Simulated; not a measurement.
# PtSe3: a trial structure relaxed, part 2 of 4

Where does PtSe3 go from the start given, Ni3Sn (D0_19) type (P6_3/mmc, No. 194)?

DFT PBE, scalar-relativistic, plane waves, PAW.

**3. A loose first relaxation (candidate A)**

Input file input.yaml:

```yaml
crystal:
  lattice:
    - [6.4881507945, 0.0, 0.0]
    - [-3.2440753973, 5.6189034117, 0.0]
    - [0.0, 0.0, 5.2077420844]
  atoms:
    - { symbol: Pt, position: [0.3333333333, 0.6666666667, 0.25] }
    - { symbol: Pt, position: [0.6666666667, 0.3333333333, 0.75] }
    - { symbol: Se, position: [0.833, 0.666, 0.25] }
    - { symbol: Se, position: [0.167, 0.833, 0.75] }
    - { symbol: Se, position: [0.334, 0.167, 0.25] }
    - { symbol: Se, position: [0.167, 0.334, 0.75] }
    - { symbol: Se, position: [0.833, 0.167, 0.25] }
    - { symbol: Se, position: [0.666, 0.833, 0.75] }
basis:
  ecutwfc: 420
kpoints:
  mp_grid: { grid: [3, 3, 4] }
hamiltonian:
  xc: pbe
scf:
  occupations: { method: gaussian, width: 0.1 }
  lower_state_search: "off"
output:
  forces: true
  stress: true
  eigenvalues: true
relax:
  adjacent_minimum: "off"
  f_tol: 0.04
  max_steps: 70
  cell: { stress_tol: 0.4 }
```

Standard output:

```text
Warning: RAYON_NUM_THREADS=1 ignored (pool sized by the plan → 1); use --threads N
Engine: dft, aarch64-unknown-linux-gnu
Pseudopotentials: kind: paw
Pseudopotential: Pt, paw, valence charge 18, recommended cutoff 420 eV (normal), Pt.paw
Pseudopotential: Se, paw, valence charge 16, recommended cutoff 420 eV (normal), Se.paw
Functional definition: PBE
  parameter kappa = 0.804
  parameter beta = 0.06672455060314922
  exchange = pbe_x(kappa = kappa, mu = beta*pi^2/3)
  correlation = pbe_c(beta = beta)
Crystal: 8 atoms, lattice volume = 189.855 Å³
Basis set: ecut = 420 eV, 3713 PW (Γ), exchange–correlation on 90×90×72 points (8 copies of the dense FFT grid, shifted against one another)
Bands: 80, of which v1, the nominal top of the filled ones, is band 66 counted from 1 (65 counted from 0)
Symmetry: 24 space group operations
Space group: P63/mmc (ITA 194), of the structure as read, at distance tolerance 5.7e-5 Å
k-points: 9 of 36
Non-local potential: Pt, projectors of the file, l = 0: 3, l = 1: 2, l = 2: 2, l = 3: 1
Non-local potential: Se, projectors of the file, l = 0: 2, l = 1: 2, l = 2: 3, l = 3: 1
PAW form: soft (Blöchl's): semilocal exchange-correlation on the pseudo side does not see the compensation charge
PAW one-centre angular grid: Pt, 590 points (default); XC on 64 Gauss nodes
PAW one-centre angular grid: Se, 590 points (default); XC on 64 Gauss nodes
Initial density: superposition of atomic densities (neutral atoms: chi_scale 0, normalization atom), corrected by the library's trained network
Initial wavefunctions: pseudopotential atomic-orbital guess
Functional: x = pbe(κ = 0.804, μ = 0.2195149727645171), c = pbe(β = 0.06672455060314922)
SCF iter   1: F=—  HF=-57853.031636 eV  |F-HF|=—  |Δ(HF+E_count)|=         —  Δρ=4.13e-3  dr2=2.11e-2  ethr=1.77e-3  ⟨swp⟩=5.6  Hψ=2272  notcnv=0  defer=6
preconditioner: auto → Kerker (q_TF=auto, 2.568 Å⁻¹)  [metal: Δε(μ)=0.048 eV  Ē_g=7.993 eV  σ=0.100 eV  W_gap=0.26  n_scr=58 (ndim 8)  ℏωp=20.2 eV  f_vac=0.000  D(μ)=8.54/eV (n_scr^D=70)]
SCF iter   2: F=—  HF=-57853.032605 eV  |F-HF|=—  |Δ(HF+E_count)|=   9.69e-4  Δρ=2.20e-3  dr2=7.24e-3  ethr=1.59e-5  ⟨swp⟩=2.0  Hψ=988  notcnv=0  defer=8
SCF iter   3: F=—  HF=-57853.032016 eV  |F-HF|=—  |Δ(HF+E_count)|=   5.89e-4  Δρ=3.65e-4  dr2=5.15e-4  ethr=5.49e-6  ⟨swp⟩=2.0  Hψ=904  notcnv=0  defer=8
SCF iter   4: F=—  HF=-57853.032015 eV  |F-HF|=—  |Δ(HF+E_count)|=   7.79e-7  Δρ=1.50e-4  dr2=7.79e-5  ethr=3.90e-7  ⟨swp⟩=2.9  Hψ=1185  notcnv=0  defer=8
SCF iter   5: F=—  HF=-57853.031844 eV  |F-HF|=—  |Δ(HF+E_count)|=   1.71e-4  Δρ=6.02e-5  dr2=1.86e-5  ethr=5.90e-8  ⟨swp⟩=2.0  Hψ=1194  notcnv=0  defer=8
SCF iter   6: F=—  HF=-57853.031842 eV  |F-HF|=—  |Δ(HF+E_count)|=   1.67e-6  Δρ=2.90e-5  dr2=2.44e-6  ethr=1.41e-8  ⟨swp⟩=2.0  Hψ=1165  notcnv=0  defer=8
SCF iter   7: F=—  HF=-57853.031843 eV  |F-HF|=—  |Δ(HF+E_count)|=   9.46e-7  Δρ=6.44e-6  dr2=1.60e-7  ethr=1.85e-9  ⟨swp⟩=2.0  Hψ=925  notcnv=0  defer=8
SCF iter   8: F=-57853.031843 eV  HF=-57853.031843 eV  |F-HF|=1.06e-9  |Δ(HF+E_count)|=   5.33e-8  Δρ=2.01e-6  dr2=1.14e-8  ethr=7.58e-11  ⟨swp⟩=7.9  Hψ=2499  notcnv=0
SCF 1 converged in 8 iterations: F = -57853.031843 eV  dr2 = 1.14e-8
relax step   1: F+E_penalty+E_count = -57853.03184326 eV  Δ(F+E_penalty+E_count) = +0.000e0 eV  max|allowed force component| = 4.916e-1 eV/Å  Δτ_max = 0.0000 Å  P = -12.144 GPa  Ω = 189.855 Å³  (8 SCF iters, dr2 threshold 1.00e-7 eV, accepted)
Crystal: 8 atoms, lattice volume = 167.180 Å³
Basis set: ecut = 420 eV, 3269 PW (Γ), exchange–correlation on 90×90×72 points (8 copies of the dense FFT grid, shifted against one another)
Initial density: handed on by an earlier stage of this run
Initial wavefunctions: those handed on with the density
iter 1 solved again at ethr=1.13e-5 eV; its pass at ethr=3.10e-3 eV (dr2=1.49e-2 eV) is discarded
SCF iter   1: F=—  HF=-57854.630152 eV  |F-HF|=—  |Δ(HF+E_count)|=         —  Δρ=3.67e-3  dr2=1.47e-2  ethr=1.13e-5  ⟨swp⟩=2.3  Hψ=3688  notcnv=0
preconditioner: auto → Kerker (q_TF=auto, 2.623 Å⁻¹)  [metal: Δε(μ)=0.098 eV  Ē_g=8.648 eV  σ=0.100 eV  W_gap=0.49  n_scr=46 (ndim 8)  ℏωp=21.5 eV  f_vac=0.000  D(μ)=9.17/eV (n_scr^D=82)]
SCF iter   2: F=—  HF=-57854.628352 eV  |F-HF|=—  |Δ(HF+E_count)|=   1.80e-3  Δρ=1.95e-3  dr2=6.30e-3  ethr=1.12e-5  ⟨swp⟩=1.0  Hψ=720  notcnv=0
SCF iter   3: F=—  HF=-57854.627729 eV  |F-HF|=—  |Δ(HF+E_count)|=   6.23e-4  Δρ=4.53e-4  dr2=9.17e-4  ethr=4.78e-6  ⟨swp⟩=2.1  Hψ=844  notcnv=0
SCF iter   4: F=—  HF=-57854.627658 eV  |F-HF|=—  |Δ(HF+E_count)|=   7.10e-5  Δρ=1.70e-4  dr2=1.79e-4  ethr=6.95e-7  ⟨swp⟩=2.0  Hψ=1183  notcnv=0
SCF iter   5: F=—  HF=-57854.627555 eV  |F-HF|=—  |Δ(HF+E_count)|=   1.03e-4  Δρ=8.23e-5  dr2=2.09e-5  ethr=1.36e-7  ⟨swp⟩=2.0  Hψ=1242  notcnv=0
SCF iter   6: F=—  HF=-57854.627554 eV  |F-HF|=—  |Δ(HF+E_count)|=   2.75e-7  Δρ=2.65e-5  dr2=2.10e-6  ethr=1.59e-8  ⟨swp⟩=2.0  Hψ=917  notcnv=0
SCF iter   7: F=-57854.627555 eV  HF=-57854.627555 eV  |F-HF|=9.42e-9  |Δ(HF+E_count)|=   5.57e-8  Δρ=6.38e-6  dr2=8.17e-8  ethr=6.06e-10  ⟨swp⟩=5.3  Hψ=2792  notcnv=0
SCF 2 converged in 7 iterations: F = -57854.627555 eV  dr2 = 8.17e-8
relax step   2: F+E_penalty+E_count = -57854.62755454 eV  Δ(F+E_penalty+E_count) = -1.596e0 eV  max|allowed force component| = 5.241e-1 eV/Å  Δτ_max = 0.0436 Å  P = -7.139 GPa  Ω = 167.180 Å³  energy of the carried Pulay correction = +2.376e-3 eV  (7 SCF iters, dr2 threshold 8.00e-7 eV, accepted)
Crystal: 8 atoms, lattice volume = 153.140 Å³
Basis set: ecut = 420 eV, 2997 PW (Γ), exchange–correlation on 90×90×72 points (8 copies of the dense FFT grid, shifted against one another)
iter 1 solved again at ethr=3.92e-5 eV; its pass at ethr=3.10e-3 eV (dr2=5.17e-2 eV) is discarded
SCF iter   1: F=—  HF=-57855.352371 eV  |F-HF|=—  |Δ(HF+E_count)|=         —  Δρ=8.24e-3  dr2=5.07e-2  ethr=3.92e-5  ⟨swp⟩=1.9  Hψ=3836  notcnv=0
preconditioner: auto → Kerker (q_TF=auto, 2.662 Å⁻¹)  [metal: Δε(μ)=0.087 eV  Ē_g=9.204 eV  σ=0.100 eV  W_gap=0.44  n_scr=44 (ndim 8)  ℏωp=22.5 eV  f_vac=0.000  D(μ)=7.51/eV (n_scr^D=70)]
SCF iter   2: F=—  HF=-57855.344288 eV  |F-HF|=—  |Δ(HF+E_count)|=   8.08e-3  Δρ=4.37e-3  dr2=1.65e-2  ethr=3.84e-5  ⟨swp⟩=1.0  Hψ=720  notcnv=0
SCF iter   3: F=—  HF=-57855.341250 eV  |F-HF|=—  |Δ(HF+E_count)|=   3.04e-3  Δρ=6.28e-4  dr2=1.26e-3  ethr=1.25e-5  ⟨swp⟩=2.2  Hψ=1006  notcnv=0
SCF iter   4: F=—  HF=-57855.341155 eV  |F-HF|=—  |Δ(HF+E_count)|=   9.52e-5  Δρ=2.80e-4  dr2=3.75e-4  ethr=9.57e-7  ⟨swp⟩=2.0  Hψ=1181  notcnv=0
SCF iter   5: F=—  HF=-57855.341026 eV  |F-HF|=—  |Δ(HF+E_count)|=   1.29e-4  Δρ=1.33e-4  dr2=4.66e-5  ethr=2.84e-7  ⟨swp⟩=2.0  Hψ=1237  notcnv=0
SCF iter   6: F=—  HF=-57855.341024 eV  |F-HF|=—  |Δ(HF+E_count)|=   2.10e-6  Δρ=4.99e-5  dr2=4.17e-6  ethr=3.53e-8  ⟨swp⟩=2.0  Hψ=921  notcnv=0
SCF iter   7: F=-57855.341025 eV  HF=-57855.341025 eV  |F-HF|=6.05e-8  |Δ(HF+E_count)|=   5.52e-7  Δρ=1.43e-5  dr2=3.11e-7  ethr=6.06e-10  ⟨swp⟩=6.2  Hψ=3064  notcnv=0
SCF 3 converged in 7 iterations: F = -57855.341025 eV  dr2 = 3.11e-7
relax step   3: F+E_penalty+E_count = -57855.34102477 eV  Δ(F+E_penalty+E_count) = -7.135e-1 eV  max|allowed force component| = 5.256e-1 eV/Å  Δτ_max = 0.0667 Å  P = +0.099 GPa  Ω = 153.140 Å³  energy of the carried Pulay correction = +4.006e-3 eV  (7 SCF iters, dr2 threshold 8.00e-7 eV, accepted)
[... from here on, the SCF cycles and remarks between the steps are left out ...]
relax step   4: F+E_penalty+E_count = -57855.93312336 eV  Δ(F+E_penalty+E_count) = -5.921e-1 eV  max|allowed force component| = 5.592e-2 eV/Å  Δτ_max = 0.0824 Å  P = +5.615 GPa  Ω = 148.583 Å³  energy of the carried Pulay correction = +4.564e-3 eV  (7 SCF iters, dr2 threshold 8.00e-7 eV, accepted)
relax step   5: F+E_penalty+E_count = -57856.73431457 eV  Δ(F+E_penalty+E_count) = -8.012e-1 eV  max|allowed force component| = 5.478e-1 eV/Å  Δτ_max = 0.0729 Å  P = +7.852 GPa  Ω = 151.336 Å³  energy of the carried Pulay correction = +4.225e-3 eV  (7 SCF iters, dr2 threshold 8.00e-7 eV, accepted)
relax step   6: F+E_penalty+E_count = -57857.71398781 eV  Δ(F+E_penalty+E_count) = -9.797e-1 eV  max|allowed force component| = 3.370e-1 eV/Å  Δτ_max = 0.0187 Å  P = +4.594 GPa  Ω = 159.661 Å³  energy of the carried Pulay correction = +3.233e-3 eV  (7 SCF iters, dr2 threshold 8.00e-7 eV, accepted)
relax step   7: F+E_penalty+E_count = -57858.58749560 eV  Δ(F+E_penalty+E_count) = -8.735e-1 eV  max|allowed force component| = 2.534e-1 eV/Å  Δτ_max = 0.0121 Å  P = +3.690 GPa  Ω = 165.666 Å³  energy of the carried Pulay correction = +2.546e-3 eV  (7 SCF iters, dr2 threshold 8.00e-7 eV, accepted)
relax step   8: F+E_penalty+E_count = -57859.11832509 eV  Δ(F+E_penalty+E_count) = -5.308e-1 eV  max|allowed force component| = 1.057e-1 eV/Å  Δτ_max = 0.0004 Å  P = +2.414 GPa  Ω = 171.773 Å³  energy of the carried Pulay correction = +1.871e-3 eV  (5 SCF iters, dr2 threshold 8.00e-7 eV, accepted)
relax step   9: F+E_penalty+E_count = -57859.21978519 eV  Δ(F+E_penalty+E_count) = -1.015e-1 eV  max|allowed force component| = 5.788e-2 eV/Å  Δτ_max = 0.0248 Å  P = -1.108 GPa  Ω = 182.295 Å³  energy of the carried Pulay correction = +7.600e-4 eV  (6 SCF iters, dr2 threshold 8.00e-7 eV, accepted)
relax step  10: F+E_penalty+E_count = -57859.22795021 eV  Δ(F+E_penalty+E_count) = -8.165e-3 eV  max|allowed force component| = 1.879e-2 eV/Å  Δτ_max = 0.0056 Å  P = +0.146 GPa  Ω = 179.384 Å³  energy of the carried Pulay correction = +1.061e-3 eV  (5 SCF iters, dr2 threshold 8.00e-7 eV, accepted)
relax step  11: F+E_penalty+E_count = -57859.32743692 eV  Δ(F+E_penalty+E_count) = -9.949e-2 eV  max|allowed force component| = 1.436e-2 eV/Å  Δτ_max = 0.0000 Å  P = +1.167 GPa  Ω = 179.384 Å³  stress off target by 1.68e0 GPa  SCF on the basis re-selected at this cell (its energy is not comparable with the rows above)  (7 SCF iters)
relax step  12: F+E_penalty+E_count = -57859.37227616 eV  Δ(F+E_penalty+E_count) = -4.484e-2 eV  max|allowed force component| = 7.972e-3 eV/Å  Δτ_max = 0.0091 Å  P = +0.598 GPa  Ω = 183.177 Å³  energy of the carried Pulay correction = -4.235e-4 eV  (6 SCF iters, dr2 threshold 8.00e-7 eV, accepted)
relax step  13: F+E_penalty+E_count = -57859.38189484 eV  Δ(F+E_penalty+E_count) = -9.619e-3 eV  max|allowed force component| = 3.439e-3 eV/Å  Δτ_max = 0.0144 Å  P = +0.057 GPa  Ω = 187.139 Å³  energy of the carried Pulay correction = -8.976e-4 eV  (6 SCF iters, dr2 threshold 8.00e-7 eV, accepted)
iter 1 solved again at ethr=2.20e-7 eV; its pass at ethr=3.10e-3 eV (dr2=2.90e-4 eV) is discarded
SCF iter   1: F=—  HF=-57859.365997 eV  |F-HF|=—  |Δ(HF+E_count)|=         —  Δρ=7.13e-4  dr2=2.30e-5  ethr=2.20e-7  ⟨swp⟩=3.4  Hψ=4107  notcnv=0
preconditioner: auto → LDOS  [metal: Δε(μ)=0.099 eV  Ē_g=9.645 eV  σ=0.100 eV  W_gap=0.46  n_scr=56 (ndim 8)  ℏωp=20.3 eV  f_vac=0.082  D(μ)=8.29/eV (n_scr^D=74)  β→1.0]
SCF iter   2: F=—  HF=-57859.382496 eV  |F-HF|=—  |Δ(HF+E_count)|=   1.65e-2  Δρ=2.27e-5  dr2=2.19e-6  ethr=1.74e-8  ⟨swp⟩=2.7  Hψ=996  notcnv=0
SCF iter   3: F=—  HF=-57859.382692 eV  |F-HF|=—  |Δ(HF+E_count)|=   1.96e-4  Δρ=1.22e-5  dr2=3.40e-7  ethr=1.66e-9  ⟨swp⟩=2.0  Hψ=1245  notcnv=0
SCF iter   4: F=—  HF=-57859.382692 eV  |F-HF|=—  |Δ(HF+E_count)|=   3.06e-7  Δρ=3.73e-6  dr2=6.66e-8  ethr=2.57e-10  ⟨swp⟩=2.0  Hψ=1245  notcnv=0
SCF iter   5: F=—  HF=-57859.382692 eV  |F-HF|=—  |Δ(HF+E_count)|=   4.02e-8  Δρ=1.66e-6  dr2=8.79e-9  ethr=5.04e-11  ⟨swp⟩=2.0  Hψ=924  notcnv=0
SCF iter   6: F=-57859.382692 eV  HF=-57859.382692 eV  |F-HF|=9.46e-11  |Δ(HF+E_count)|=   4.00e-9  Δρ=3.35e-7  dr2=4.85e-10  ethr=3.88e-12  ⟨swp⟩=5.2  Hψ=2628  notcnv=0
SCF 14 converged in 6 iterations: F = -57859.382692 eV  dr2 = 4.85e-10
relax step  14: F+E_penalty+E_count = -57859.38269188 eV  Δ(F+E_penalty+E_count) = -7.970e-4 eV  max|allowed force component| = 3.530e-3 eV/Å  Δτ_max = 0.0000 Å  P = +0.055 GPa  Ω = 187.139 Å³  stress off target by 2.61e-1 GPa  SCF on the basis re-selected at this cell (its energy is not comparable with the rows above)  (6 SCF iters)
basis re-selected at this cell: Δ(F+E_penalty+E_count) = -7.970e-4 eV, ΔP = -0.002 GPa vs the last step (what re-selecting the basis moved, of the pressure what is left beyond the Pulay correction that the steps carried, after the strain that the cell walked since its last selection, with what the two solves' SCF thresholds leave and, on support functions, any second-order correction that the steps lacked; it is no measure of the basis error at this ecutwfc). This SCF's stress stands 2.61e-1 GPa from its target on what of the cell is left free (relax.cell.stress_tol is 4.00e-1 GPa) and its largest allowed force component is 3.53e-3 eV/Å (relax.f_tol is 4.00e-2 eV/Å): within both
SCF converged after 6 iterations
Free energy (F): -57859.382692 eV
Harris-Foulkes:  -57859.382692 eV  (|F-HF|=9.46e-11)
Internal energy: -57859.341239 eV  (E = F + TS)
E sigma→0 (E₀):  -57859.361966 eV
Entropy (-TS):   -0.041453 eV (-5.182 meV/atom)
Fermi energy:    10.110716 eV
--- Per-component energies (eV) ---
  E_band       = -2902.527963
  E_kinetic    = 1974.680055
  E_local      = -20431.358281  (includes V_loc(G=0)·N_el)
  E_nonlocal   = -3165.972955
  E_hartree    = 9591.386582
  E_xc         = -1143.059346
  E_vxc        = -1187.129575  (∫ρ·V_xc dr)
  E_paw        = -30381.800813  (= ΣΔE_a)
  E_vpaw       = 724.480484  (= ΣTr[D̂ρ^β])
  E_aug_tail   = -0.003252  (compensation charges beyond the density's cutoff)
  E_ewald      = -14303.213229
  E_smearing   = -0.041453  (= −TS)
  E_closure    = 0.000000  (closes the sum)
  Σ components = -57859.382692   (vs F -57859.382692, Δ=0.00e0)
--- Forces (eV/Å), atoms counted from 1 ---
  atom   1  Pt     0.00000000    -0.00000000     0.00000000
  atom   2  Pt     0.00000000     0.00000000     0.00000000
  atom   3  Se     0.00000000    -0.00353027     0.00000000
  atom   4  Se     0.00305731    -0.00176514     0.00000000
  atom   5  Se     0.00305731     0.00176514     0.00000000
  atom   6  Se    -0.00000000     0.00353027     0.00000000
  atom   7  Se    -0.00305731     0.00176514     0.00000000
  atom   8  Se    -0.00305731    -0.00176514     0.00000000
  max |Σ_I F_I| component: 3.21e-17 eV/Å
--- Stress (GPa, compression-positive) ---
       -0.048072      -0.000000       0.000000
       -0.000000      -0.048072       0.000000
        0.000000       0.000000       0.261082
  P = ⅓ Tr σ = 0.0550 GPa (0.550 kbar)
--- Band table (eV; the first three rows and the last of 9) ---
  k-point 0: bands = ["-88.7814", "-88.7814", "-43.1960", "-43.1960", "-42.9141", "-42.9141", "-42.9140", "-42.9140", "-38.1821", "-38.1821", "-38.1820", "-38.1815", "-38.1810", "-38.1810", "-38.1804", "-38.1799", "-38.1799", "-38.1796", "-38.1796", "-38.1784", "-38.1519", "-38.1510", "-38.1510", "-38.1486", "-38.1486", "-38.1472", "-38.1466", "-38.1466", "-38.1451", "-38.1451", "-38.1449", "-38.1419", "-38.1412", "-38.1400", "-38.1396", "-38.1396", "-38.1390", "-38.1390", "-4.8850", "-3.5663", "-3.3561", "-3.3561", "-2.6405", "-2.6405", "2.9513", "4.6471", "5.1455", "5.1455", "5.5756", "5.5756", "5.5999", "5.5999", "6.7044", "6.7044", "6.7855", "6.7855", "6.8324", "6.8946", "7.6953", "8.1847", "8.2075", "8.2075", "9.3447", "9.3447", "9.7396", "11.0100", "11.0100", "11.1994", "11.1994", "11.8470", "12.0037", "12.0037", "13.6765", "15.6388", "16.2207", "16.8388", "16.8388", "17.4569", "17.4569", "18.0217"]
  k-point 1: bands = ["-88.7812", "-88.7812", "-43.2057", "-43.2056", "-42.9134", "-42.9134", "-42.9133", "-42.9133", "-38.1819", "-38.1812", "-38.1812", "-38.1807", "-38.1807", "-38.1805", "-38.1805", "-38.1802", "-38.1790", "-38.1790", "-38.1788", "-38.1788", "-38.1517", "-38.1510", "-38.1510", "-38.1495", "-38.1495", "-38.1486", "-38.1462", "-38.1462", "-38.1452", "-38.1452", "-38.1440", "-38.1421", "-38.1403", "-38.1395", "-38.1395", "-38.1395", "-38.1391", "-38.1391", "-4.3168", "-3.1978", "-3.0767", "-3.0767", "-2.5523", "-2.5523", "3.8713", "4.4839", "4.4839", "4.6987", "5.1937", "5.1937", "5.6192", "5.7801", "5.7801", "6.1309", "6.5194", "6.5194", "6.6351", "6.6351", "7.5077", "7.9636", "8.6647", "8.6647", "9.0691", "9.5512", "9.5512", "10.0099", "10.0099", "10.8904", "10.8904", "11.0688", "11.4365", "11.4365", "13.9544", "15.0136", "16.4521", "17.2806", "17.2806", "17.4186", "17.9116", "17.9116"]
  k-point 2: bands = ["-88.7810", "-88.7810", "-43.2153", "-43.2153", "-42.9127", "-42.9127", "-42.9127", "-42.9127", "-38.1827", "-38.1827", "-38.1801", "-38.1801", "-38.1801", "-38.1801", "-38.1798", "-38.1798", "-38.1781", "-38.1781", "-38.1781", "-38.1781", "-38.1506", "-38.1506", "-38.1506", "-38.1506", "-38.1505", "-38.1505", "-38.1456", "-38.1456", "-38.1456", "-38.1456", "-38.1429", "-38.1429", "-38.1393", "-38.1393", "-38.1393", "-38.1393", "-38.1392", "-38.1392", "-3.2111", "-3.2111", "-2.6153", "-2.6153", "-2.6153", "-2.6153", "3.8957", "3.8957", "4.5120", "4.5120", "4.5120", "4.5120", "5.7181", "5.7181", "5.7181", "5.7181", "6.2071", "6.2071", "7.3486", "7.3486", "7.3486", "7.3486", "7.5564", "7.5564", "9.1649", "9.1649", "9.9119", "9.9119", "9.9119", "9.9119", "11.7629", "11.7629", "11.7629", "11.7629", "13.5722", "13.5722", "16.1071", "16.1071", "16.1071", "16.1071", "17.0539", "17.0539"]
  k-point 8: bands = ["-88.7810", "-88.7810", "-43.2153", "-43.2153", "-42.9127", "-42.9127", "-42.9127", "-42.9127", "-38.1827", "-38.1827", "-38.1801", "-38.1801", "-38.1801", "-38.1801", "-38.1798", "-38.1798", "-38.1781", "-38.1781", "-38.1781", "-38.1781", "-38.1510", "-38.1510", "-38.1506", "-38.1506", "-38.1504", "-38.1504", "-38.1456", "-38.1456", "-38.1452", "-38.1452", "-38.1432", "-38.1432", "-38.1395", "-38.1395", "-38.1393", "-38.1393", "-38.1390", "-38.1390", "-3.1663", "-3.1663", "-2.6654", "-2.6654", "-2.6219", "-2.6219", "3.7531", "3.7531", "4.5871", "4.5871", "4.8401", "4.8401", "5.2508", "5.2508", "5.8127", "5.8127", "6.2342", "6.2342", "7.4684", "7.4684", "7.5530", "7.5530", "8.0453", "8.0453", "8.8389", "8.8389", "9.2432", "9.2432", "10.0882", "10.0882", "11.3464", "11.3464", "11.5654", "11.5654", "13.8160", "13.8160", "15.8901", "15.8901", "17.1116", "17.1116", "18.6696", "18.6696"]
--- Relaxed structure (12 steps of the walk, 12 accepted, 2 SCFs on fresh bases) ---
  F+E_penalty+E_count = -57859.38269188 eV   max|allowed force component| = 3.530e-3 eV/Å   (the final SCF, on the basis selected at the relaxed cell)
  cell:  # Å, volume = 187.1393 Å³
    - [7.897533979631592, 3.5138325280693236e-11, 0.0]
    - [-3.9487669898462268, 6.839465053594204, 0.0]
    - [0.0, 0.0, 3.464585910268689]
  atoms:
    - { symbol: Pt, position: [0.33333333333333337, 0.6666666666666669, 0.25] }
    - { symbol: Pt, position: [0.6666666666666667, 0.3333333333333334, 0.7500000000000001] }
    - { symbol: Se, position: [0.8028763070196385, 0.6057526140392769, 0.25] }
    - { symbol: Se, position: [0.19712369298036161, 0.8028763070196385, 0.7500000000000001] }
    - { symbol: Se, position: [0.39424738596072334, 0.1971236929803617, 0.25] }
    - { symbol: Se, position: [0.19712369298036153, 0.3942473859607231, 0.7500000000000001] }
    - { symbol: Se, position: [0.8028763070196383, 0.19712369298036156, 0.25] }
    - { symbol: Se, position: [0.605752614039277, 0.8028763070196386, 0.7500000000000001] }
```

Run time: 1.7 min. Hardware: 1 thread of an Arm CPU, shared host; peak memory 0.5 GiB.

The steps of the relaxation:

| step | energy from step 1 (eV/cell) | largest force component (eV/Å) | pressure (GPa) | volume (Å³) |
| --- | --- | --- | --- | --- |
| 1 | 0.0000 | 0.4916 | -12.14 | 189.85 |
| 2 | -1.5957 | 0.5241 | -7.14 | 167.18 |
| 3 | -2.3092 | 0.5256 | 0.10 | 153.14 |
| 4 | -2.9013 | 0.0559 | 5.62 | 148.58 |
| 5 | -3.7025 | 0.5478 | 7.85 | 151.34 |
| 6 | -4.6821 | 0.3370 | 4.59 | 159.66 |
| 7 | -5.5557 | 0.2534 | 3.69 | 165.67 |
| 8 | -6.0865 | 0.1057 | 2.41 | 171.77 |
| 9 | -6.1879 | 0.0579 | -1.11 | 182.29 |
| 10 | -6.1961 | 0.0188 | 0.15 | 179.38 |
| 11 | -6.2956 | 0.0144 | 1.17 | 179.38 |
| 12 | -6.3404 | 0.0080 | 0.60 | 183.18 |
| 13 | -6.3501 | 0.0034 | 0.06 | 187.14 |
| 14 | -6.3508 | 0.0035 | 0.05 | 187.14 |

Step 1 is the start. Steps 11, 14 each repeat the geometry before them on a plane-wave basis chosen anew, so the energy can jump there without any move.

|  | before | after | change |
| --- | --- | --- | --- |
| a (Å) | 6.488 | 7.898 | +21.7 % |
| b (Å) | 6.488 | 7.898 | +21.7 % |
| c (Å) | 5.208 | 3.465 | -33.5 % |
| volume (Å³/atom) | 23.73 | 23.39 | -1.4 % |
| shortest distance (Å) | 3.205 | 2.544 | -20.6 % |
| space group (0.01 Å) | P6_3/mmc | P6_3/mmc | same |

The run keeps the 24 symmetry operations of the start, so it could not have lowered the symmetry.

[end of part 2 of 4]
